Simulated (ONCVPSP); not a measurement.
# Cf, ONCV: a sweep of the debl of the f channel, part 3 of 3

One potential is built and tested. Then the debl of the f channel is changed, to learn what it costs or gains.

ONCVPSP 4.0.1; first potential PBEsol, scalar-relativistic. Step numbers count through all parts.

## Step 7: Now with debl of the f channel (Ha) = 0.5

Input file Cf.dat:

```
# ATOM AND REFERENCE CONFIGURATION
# atsym  z   nc   nv     iexc    psfile
  Cf 98.00   12    5  -116133      upf
#
#   n    l    f
    1    0    2.00
    2    0    2.00
    2    1    6.00
    3    0    2.00
    3    1    6.00
    3    2   10.00
    4    0    2.00
    4    1    6.00
    4    2   10.00
    4    3   14.00
    5    0    2.00
    5    1    6.00
    5    2   10.00
    5    3   10.00
    6    0    2.00
    6    1    6.00
    7    0    2.00
#
# PSEUDOPOTENTIAL AND OPTIMIZATION
# lmax
    3
#
#   l,   rc,      ep,       ncon, nbas, qcut
    0    2.10    0.00    4    7    5.30
    1    2.45    0.00    4    7    4.90
    2    1.35    0.00    5   10   11.30
    3    1.05    0.00    4    8   11.30
#
# LOCAL POTENTIAL
# lloc, lpopt,  rc(5),   dvloc0
    4    2    1.00    6.00
#
# VANDERBILT-KLEINMAN-BYLANDER PROJECTORs
# l, nproj, debl
    0    2    3.70
    1    3    3.50
    2    2    3.90
    3    2    0.50
#
# MODEL CORE CHARGE
# icmod, fcfact, rcfact
    3    2.00    1.70
#
# LOG DERIVATIVE ANALYSIS
# epsh1, epsh2, depsh
   -6.00    5.00    0.04
#
# OUTPUT GRID
# rlmax, drl
    6.00    0.01
#
# TEST CONFIGURATIONS
# ncnf
    4
# nvcnf
#   n    l    f
    5
    5    2   10.00
    5    3   10.00
    6    0    2.00
    6    1    6.00
    7    0    1.00
#
    5
    5    2   10.00
    5    3   10.00
    6    0    2.00
    6    1    6.00
    7    0    0.00
#
    5
    5    2   10.00
    5    3    9.00
    6    0    2.00
    6    1    6.00
    7    0    0.00
#
    6
    5    2   10.00
    5    3    9.00
    6    0    2.00
    6    1    6.00
    7    0    2.00
    6    2    1.00
#
```

The run is started by

```sh
$ oncvpsp.x < Cf.dat > Cf.out
```

Output in Cf.out (without the consistency checks and plot data):

```text
ONCVPSP  (Optimized Norm-Conservinng Vanderbilt PSeudopotential)
scalar-relativistic version 4.0.1

[... all-electron levels as in step 2 ...]

Begin loop to  construct optimized pseudo wave functions
and semi-local pseudopoentials for all angular momenta

Calculating optimized projector #   1

 for l=   0

    Fraction of norm inside rc  0.957866
    Optimizing pswf for qcut=   5.30 a_B^-1,  ecut=  14.03 Ha
    Residual kinetic energy error=  3.79D-05 Ha

    Energy error per electron        Cutoff
         Ha          eV             Ha
         0.01000     0.27211        8.18
         0.00100     0.02721       10.91
         0.00010     0.00272       13.36
         0.00001     0.00027       25.72

Calculating optimized projector #   2

 for l=   0

    Fraction of norm inside rc  0.059641
    Optimizing pswf for qcut=   5.30 a_B^-1,  ecut=  14.03 Ha
    Residual kinetic energy error=  3.84D-05 Ha

    Energy error per electron        Cutoff
         Ha          eV             Ha
         0.01000     0.27211        5.68
         0.00100     0.02721       10.26
         0.00010     0.00272       13.06
         0.00001     0.00027       21.48

   Wellstate for l =  1  n =  9
     eigenvalue =   2.6109
     asymptotic potential =   3.1109
     half-point radius =  4.5701

   Wellstate for l =  1  n = 10
     eigenvalue =   6.1109
     asymptotic potential =   6.6109
     half-point radius =  3.9036

Calculating optimized projector #   1

 for l=   1

    Fraction of norm inside rc  0.907415
    Optimizing pswf for qcut=   4.90 a_B^-1,  ecut=  12.02 Ha
    Residual kinetic energy error=  5.96D-06 Ha

    Energy error per electron        Cutoff
         Ha          eV             Ha
         0.01000     0.27211        4.58
         0.00100     0.02721        5.84
         0.00010     0.00272        7.55
         0.00001     0.00027       11.52

Calculating optimized projector #   2

 for l=   1

    Fraction of norm inside rc  0.156800
    Optimizing pswf for qcut=   4.90 a_B^-1,  ecut=  12.02 Ha
    Residual kinetic energy error=  3.42D-04 Ha

    Energy error per electron        Cutoff
         Ha          eV             Ha
         0.01000     0.27211        5.52
         0.00100     0.02721        9.44
         0.00010     0.00272       24.58
         0.00001     0.00027       33.90

Calculating optimized projector #   3

 for l=   1

    Fraction of norm inside rc  0.124231
    Optimizing pswf for qcut=   4.90 a_B^-1,  ecut=  12.02 Ha
    Residual kinetic energy error=  1.76D-02 Ha

    Energy error per electron        Cutoff
         Ha          eV             Ha
         0.01000     0.27211       12.67
         0.00100     0.02721       21.41
         0.00010     0.00272       39.83
         0.00001     0.00027       44.50

WARNING wellstate: negative energy specified for n= 6 l=  2
WARNING scattering state with energy  0.25000000
WARNING will be used for the first projector

   Wellstate for l =  2  n =  6
     eigenvalue =   0.2500
     asymptotic potential =   0.7500
     half-point radius =  2.6802

Calculating optimized projector #   1

 for l=   2

    Fraction of norm inside rc  0.971075
    Optimizing pswf for qcut=  11.30 a_B^-1,  ecut=  63.89 Ha
    Residual kinetic energy error=  1.19D-05 Ha

    Energy error per electron        Cutoff
         Ha          eV             Ha
         0.01000     0.27211       44.54
         0.00100     0.02721       52.25
         0.00010     0.00272       58.40
         0.00001     0.00027       65.45

Calculating optimized projector #   2

 for l=   2

    Fraction of norm inside rc  0.098742
    Optimizing pswf for qcut=  11.30 a_B^-1,  ecut=  63.89 Ha
    Residual kinetic energy error=  6.62D-06 Ha

    Energy error per electron        Cutoff
         Ha          eV             Ha
         0.01000     0.27211       39.07
         0.00100     0.02721       48.84
         0.00010     0.00272       56.43
         0.00001     0.00027       63.05

   Wellstate for l =  3  n =  6
     eigenvalue =   0.3497
     asymptotic potential =   0.8497
     half-point radius =  8.1677

Calculating optimized projector #   1

 for l=   3

    Fraction of norm inside rc  0.484426
    Optimizing pswf for qcut=  11.32 a_B^-1,  ecut=  64.03 Ha
    Residual kinetic energy error=  3.07D-03 Ha

    Energy error per electron        Cutoff
         Ha          eV             Ha
         0.01000     0.27211       57.47
         0.00100     0.02721       99.37
         0.00010     0.00272      233.31
         0.00001     0.00027      291.12

Calculating optimized projector #   2

 for l=   3

    Fraction of norm inside rc  0.015398
    Optimizing pswf for qcut=  11.32 a_B^-1,  ecut=  64.03 Ha
    Residual kinetic energy error=  1.08D-04 Ha

    Energy error per electron        Cutoff
         Ha          eV             Ha
         0.01000     0.27211       37.11
         0.00100     0.02721       52.27
         0.00010     0.00272       64.56
         0.00001     0.00027      141.34

Construct Vanderbilt / Kleinmman-Bylander projectors

B matrix Hermiticity error, ll=   0
   1   2    2.0959E-04

  Orthonormal projector coefficients  9.2772E+00  2.0286E+00

B matrix Hermiticity error, ll=   1
   1   2    3.6604E-04
   1   3   -7.1037E-04
   2   3    2.7296E-04

  Orthonormal projector coefficients  9.7017E+00  3.1270E+00  5.1761E-01

B matrix Hermiticity error, ll=   2
   1   2    1.4558E-03

  Orthonormal projector coefficients -9.2394E+00 -2.3120E+00

B matrix Hermiticity error, ll=   3
   1   2    4.5034E-05

  Orthonormal projector coefficients -6.3990E+01 -1.0127E+01

Model core correction analysis
  based on d2Exc/dn_idn_j

d2excae - all-electron derivatives

   -2.468635D-02   -1.506563D-02   -8.297755D-03   -4.009282D-03
   -5.575760D-04
   -1.506567D-02   -1.474177D-02   -1.439543D-02   -1.081954D-02
   -2.014190D-03
   -8.297695D-03   -1.439529D-02   -2.080089D-02   -1.638599D-02
   -1.160728D-03
   -4.009266D-03   -1.081936D-02   -1.638594D-02   -1.882497D-02
   -3.354098D-03
   -5.575775D-04   -2.013707D-03   -1.160598D-03   -3.353366D-03
   -2.658958D-02

d2excps - pseudofunction derivatives with no core correction

   -3.655298D-02   -2.019559D-02   -1.519635D-02   -6.903986D-03
   -1.044057D-03
   -2.019576D-02   -1.749675D-02   -1.647196D-02   -1.262413D-02
   -2.123592D-03
   -1.519652D-02   -1.647190D-02   -1.849105D-02   -1.540629D-02
   -1.079579D-03
   -6.904031D-03   -1.262400D-02   -1.540621D-02   -1.763626D-02
   -3.367354D-03
   -1.044071D-03   -2.123109D-03   -1.079421D-03   -3.366623D-03
   -2.658401D-02

rms 2nd derivative error    3.673151E-03

rmatch, rhocmatch    0.6231   63.0404

Teter function model core charge with specified parameters

d2excps - pseudofunction derivatives with core correction

   -2.632772D-02   -1.572644D-02   -1.181132D-02   -5.783552D-03
   -7.780546D-04
   -1.572648D-02   -1.506802D-02   -1.480771D-02   -1.192964D-02
   -1.999005D-03
   -1.181132D-02   -1.480764D-02   -1.702318D-02   -1.486419D-02
   -9.692714D-04
   -5.783553D-03   -1.192950D-02   -1.486411D-02   -1.741081D-02
   -3.326886D-03
   -7.780576D-04   -1.998520D-03   -9.691342D-04   -3.326155D-03
   -2.657566D-02

rms 2nd derivative error    1.530241E-03

Pseudoatom total energy -382.747464

Diagnostic tests using Vanderbilt-Kleinman-Bylander pseudopotentials
  1 or more projectors used as specified by nproj input data

   l    rcore       rmatch      e in        delta e   norm test  slope test

   0   2.1114376   2.1755454  -2.0718964   0.0000012   1.0001835   1.0001744
   0   2.1114376   2.1755454  -0.1470958   0.0000017   1.0000304   1.0000256

   1   2.4520412   2.5264905  -0.8891040  -0.0000003   1.0000936   1.0000954
   1   2.4520412   2.5264905   2.6108960   0.0000193   1.0002204   1.0002204
   1   2.4520412   2.5264905   6.1108960   0.0001599   1.0003722   1.0003722

   2   1.3562123   1.3973898  -4.6446731  -0.0000507   1.0005006   1.0004983
   2   1.3562123   1.3973898   0.2500000   0.0000554   1.0003946   1.0003946

   3   1.0549029   1.0869320  -0.1503368   0.0000814   1.0002704   1.0001652
   3   1.0549029   1.0869320   0.3496632   0.0000164   1.0005426   1.0005426

 Testing for bound ghosts
   n   l    E NL Schr. Eq   E Basis Diag.   E Cutoff

   1   0       -2.071895       -2.071760     42.80
   2   0       -0.147094       -0.115430     42.80

   2   1       -0.889104       -0.889037     50.59

   3   2       -4.644724       -4.644716    303.06

   4   3       -0.150255       -0.129730    348.64

 Testing for highly-localized positive-energy ghosts
       l    <radius>/rc     E Basis Diag.   E Cutoff

       0        0.964096        2.848770     42.80  WARNING - GHOST(+)

       1        0.557125        9.350058     50.59  WARNING - GHOST(+)

       3        0.843929      177.174298    348.64  WARNING - GHOST(+)

Test configuration 0

   n   l     f        eae           eps        diff
   1   0  2.0000-4990.31391204
   2   0  2.0000 -956.33777242
   2   1  6.0000 -774.05402906
   3   0  2.0000 -246.22445832
   3   1  6.0000 -196.42877487
   3   2 10.0000 -157.72018326
   4   0  2.0000  -64.96040463
   4   1  6.0000  -48.75860106
   4   2 10.0000  -34.02581310
   4   3 14.0000  -18.93252619
   5   0  2.0000  -14.79164320
   5   1  6.0000   -9.63257085
   5   2 10.0000   -4.64467314   -4.64472385   -5.07D-05
   5   3 10.0000   -0.15033682   -0.15025542    8.14D-05
   6   0  2.0000   -2.07189639   -2.07189517    1.22D-06
   6   1  6.0000   -0.88910402   -0.88910428   -2.65D-07
   7   0  2.0000   -0.14709584   -0.14709416    1.68D-06

    Total energies and differences
      AE_ref= -3.29380111D+04  AE_tst= -3.29380111D+04  dif=  0.00D+00
      PS_ref= -3.82747464D+02  PS_tst= -3.82747464D+02  dif=  1.93D-11
      PSP excitation error= -1.93D-11

Test configuration 1

   n   l     f        eae           eps        diff
   1   0  2.0000-4990.55794299
   2   0  2.0000 -956.58085588
   2   1  6.0000 -774.29712975
   3   0  2.0000 -246.46670416
   3   1  6.0000 -196.67101558
   3   2 10.0000 -157.96244831
   4   0  2.0000  -65.20278365
   4   1  6.0000  -49.00100196
   4   2 10.0000  -34.26820697
   4   3 14.0000  -19.17482973
   5   0  2.0000  -15.03413590
   5   1  6.0000   -9.87527267
   5   2 10.0000   -4.88777592   -4.88835541   -5.79D-04
   5   3 10.0000   -0.39412557   -0.39421400   -8.84D-05
   6   0  2.0000   -2.31756154   -2.31736783    1.94D-04
   6   1  6.0000   -1.13438477   -1.13415766    2.27D-04
   7   0  1.0000   -0.34345723   -0.34344571    1.15D-05

    Total energies and differences
      AE_ref= -3.29380111D+04  AE_tst= -3.29377680D+04  dif=  2.43D-01
      PS_ref= -3.82747464D+02  PS_tst= -3.82504138D+02  dif=  2.43D-01
      PSP excitation error= -1.84D-04

Test configuration 2

   n   l     f        eae           eps        diff
   1   0  2.0000-4990.83965396
   2   0  2.0000 -956.86105625
   2   1  6.0000 -774.57734998
   3   0  2.0000 -246.74560870
   3   1  6.0000 -196.94991037
   3   2 10.0000 -158.24138098
   4   0  2.0000  -65.48187801
   4   1  6.0000  -49.28012435
   4   2 10.0000  -34.54731541
   4   3 14.0000  -19.45380052
   5   0  2.0000  -15.31333573
   5   1  6.0000  -10.15475671
   5   2 10.0000   -5.16779765   -5.16929230   -1.49D-03
   5   3 10.0000   -0.67445163   -0.67481777   -3.66D-04
   6   0  2.0000   -2.60068103   -2.60024700    4.34D-04
   6   1  6.0000   -1.41528223   -1.41471226    5.70D-04

    Total energies and differences
      AE_ref= -3.29380111D+04  AE_tst= -3.29373181D+04  dif=  6.93D-01
      PS_ref= -3.82747464D+02  PS_tst= -3.82053937D+02  dif=  6.94D-01
      PSP excitation error= -4.96D-04

Test configuration 3

   n   l     f        eae           eps        diff
   1   0  2.0000-4991.41110265
   2   0  2.0000 -957.44134570
   2   1  6.0000 -775.15722098
   3   0  2.0000 -247.33504686
   3   1  6.0000 -197.53935663
   3   2 10.0000 -158.83055368
   4   0  2.0000  -66.06965313
   4   1  6.0000  -49.86750709
   4   2 10.0000  -35.13468413
   4   3 14.0000  -20.04218894
   5   0  2.0000  -15.89790116
   5   1  6.0000  -10.73573795
   5   2 10.0000   -5.74137127   -5.73840184    2.97D-03
   5   3  9.0000   -1.20850870   -1.20562748    2.88D-03
   6   0  2.0000   -3.11971606   -3.12221550   -2.50D-03
   6   1  6.0000   -1.89221329   -1.89371414   -1.50D-03

    Total energies and differences
      AE_ref= -3.29380111D+04  AE_tst= -3.29363803D+04  dif=  1.63D+00
      PS_ref= -3.82747464D+02  PS_tst= -3.81118869D+02  dif=  1.63D+00
      PSP excitation error=  2.25D-03

Test configuration 4

   n   l     f        eae           eps        diff
   1   0  2.0000-4990.50171376
   2   0  2.0000 -956.53380062
   2   1  6.0000 -774.24963581
   3   0  2.0000 -246.43106741
   3   1  6.0000 -196.63542859
   3   2 10.0000 -157.92635208
   4   0  2.0000  -65.16566888
   4   1  6.0000  -48.96350110
   4   2 10.0000  -34.23069457
   4   3 14.0000  -19.13854762
   5   0  2.0000  -14.99429371
   5   1  6.0000   -9.83167374
   5   2 10.0000   -4.83628947   -4.83208225    4.21D-03
   5   3  9.0000   -0.30580380   -0.30291957    2.88D-03
   6   0  2.0000   -2.21196107   -2.21544680   -3.49D-03
   6   1  6.0000   -0.99730315   -0.99954668   -2.24D-03
   7   0  2.0000   -0.17350900   -0.17369004   -1.81D-04
   6   2  1.0000   -0.06734365   -0.06711787    2.26D-04

    Total energies and differences
      AE_ref= -3.29380111D+04  AE_tst= -3.29378292D+04  dif=  1.82D-01
      PS_ref= -3.82747464D+02  PS_tst= -3.82568677D+02  dif=  1.79D-01
      PSP excitation error=  3.13D-03
```

Wall time 7.6 s (1 thread, shared host).

The projector energies used in the d channel were -4.645, 0.250 Ha; the program set a typed value aside.

The tests as a table, with energies relative to 5d10 5f10 6s2 6p6 7s2.

| valence configuration | charge | ΔE all-electron (eV) | error AE − PS (meV) |
| --- | --- | --- | --- |
| 5d10 5f10 6s2 6p6 7s1 | +1 | 6.616 | -5.0 |
| 5d10 5f10 6s2 6p6 7s0 | +2 | 18.858 | -13 |
| 5d10 5f9 6s2 6p6 7s0 | +3 | 44.378 | +61 |
| 5d10 5f9 6s2 6p6 6d1 7s2 | 0 | 4.950 | +85 |

Compared with the first run, the loose cutoff stays at 99 Ha, the largest test error stays at +85 meV and there is no bound ghost.

## Step 8: All runs side by side

This closing draws on all 3 parts.

Cutoffs, loose and tight: the cutoffs (Ha) at which the residual kinetic energy of the hardest occupied pseudo-wave falls to 1 and 0.1 mHa per electron; empty and scattering waves don't count. The number of plane waves in a given cell goes as the cutoff to the power 3/2; it is given for the loose cutoff, relative to the first potential. Test errors are all-electron less pseudo. The phase difference is the largest within 0.5 Ha of zero, over the channels with partial waves. The table holds 1 more runs of the series, not printed above.

```csv
debl of the f channel (Ha),outcome,"cutoff, loose","cutoff, tight","plane waves, relative",bound ghosts,largest test error (meV),phase difference near zero (rad)
0.2,generated,99 Ha,233 Ha,1.00,none,+85,0.001
0.35,generated,99 Ha,233 Ha,1.00,none,+85,0.001
0.5,generated,99 Ha,233 Ha,1.00,none,+85,0.001
3.5 (first),generated,99 Ha,233 Ha,1.00,none,+85,0.001
```

Over this range the loose cutoff stays at 99 Ha. Over this range the largest test error stays at 85 meV.

The first potential by itself. The worst unpolarised test, 5d10 5f9 6s2 6p6 6d1 7s2, is off by 85 meV on 5.0 eV; by total energies transferability rates as fair. By its cutoff, 99 Ha for the looser tolerance, it is very hard. At the looser tolerance the 5f wave is the slowest; 5d needs 52 Ha. No bound ghost shows below the valence levels.
